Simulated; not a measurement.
# ScAgSe2: the cost of one run

Computed with an electronic-structure code (DFT LDA, scalar-relativistic, plane waves, PAW, unless a step's input says otherwise).

### Step 1. The starting structure

It takes space group P-3m1 (No. 164, trigonal). Conventional cell: a = 3.906 Å, b = 3.906 Å, c = 6.610 Å, α = 90.00°, β = 90.00°, γ = 120.00°. Around Sc (site symmetry -3m) lie 6 Se at 2.73 Å. Ag (site symmetry -3m) is surrounded by 6 Se at 2.87 Å. Around Se (site symmetry 3m) lie 3 Sc at 2.73 Å and 3 Ag at 2.87 Å.

Coordinates:

```cif
data_structure
_symmetry_space_group_name_H-M 'P-3m1'
_symmetry_Int_Tables_number 164
_cell_length_a 3.9056
_cell_length_b 3.9056
_cell_length_c 6.6104
_cell_angle_alpha 90.000
_cell_angle_beta 90.000
_cell_angle_gamma 120.000
_cell_volume 87.32
loop_
_atom_site_label
_atom_site_type_symbol
_atom_site_symmetry_multiplicity
_atom_site_Wyckoff_symbol
_atom_site_fract_x
_atom_site_fract_y
_atom_site_fract_z
_atom_site_occupancy
Sc1 Sc 1 a 0.00000 0.00000 0.00000 1
Ag1 Ag 1 b 0.00000 0.00000 0.50000 1
Se1 Se 2 d 0.33333 0.66667 0.23212 1
```

The structure comes from the Materials Project (structure only).

### Step 2. Probe: one point at the start

Input file input.yaml:

```yaml
crystal:
  lattice:
    - [3.9055841714, 0.0, 0.0]
    - [-1.9527920857, 3.382335109, 0.0]
    - [0.0, 0.0, 6.61040586]
  atoms:
    - { symbol: Sc, position: [0.0, 0.0, 0.0] }
    - { symbol: Ag, position: [0.0, 0.0, 0.5] }
    - { symbol: Se, position: [0.33333333, 0.66666667, 0.23212153] }
    - { symbol: Se, position: [0.66666667, 0.33333333, 0.76787847] }
basis:
  ecutwfc: 420
kpoints:
  mp_grid: { grid: [6, 6, 4] }
hamiltonian:
  xc: lda
scf:
  occupations: { method: gaussian, width: 0.1 }
output:
  forces: true
  stress: true
  eigenvalues: true
```

Started as:

```sh
dft run input.yaml --threads 1 --pin off --max-ram 1228MiB --backend cpu --events-out ev --progress --plain --runs-dir out
```

What time and memory should one allow on 1 thread of an Arm CPU, shared host?

About 4.6 s, with a peak of 0.38 GiB.
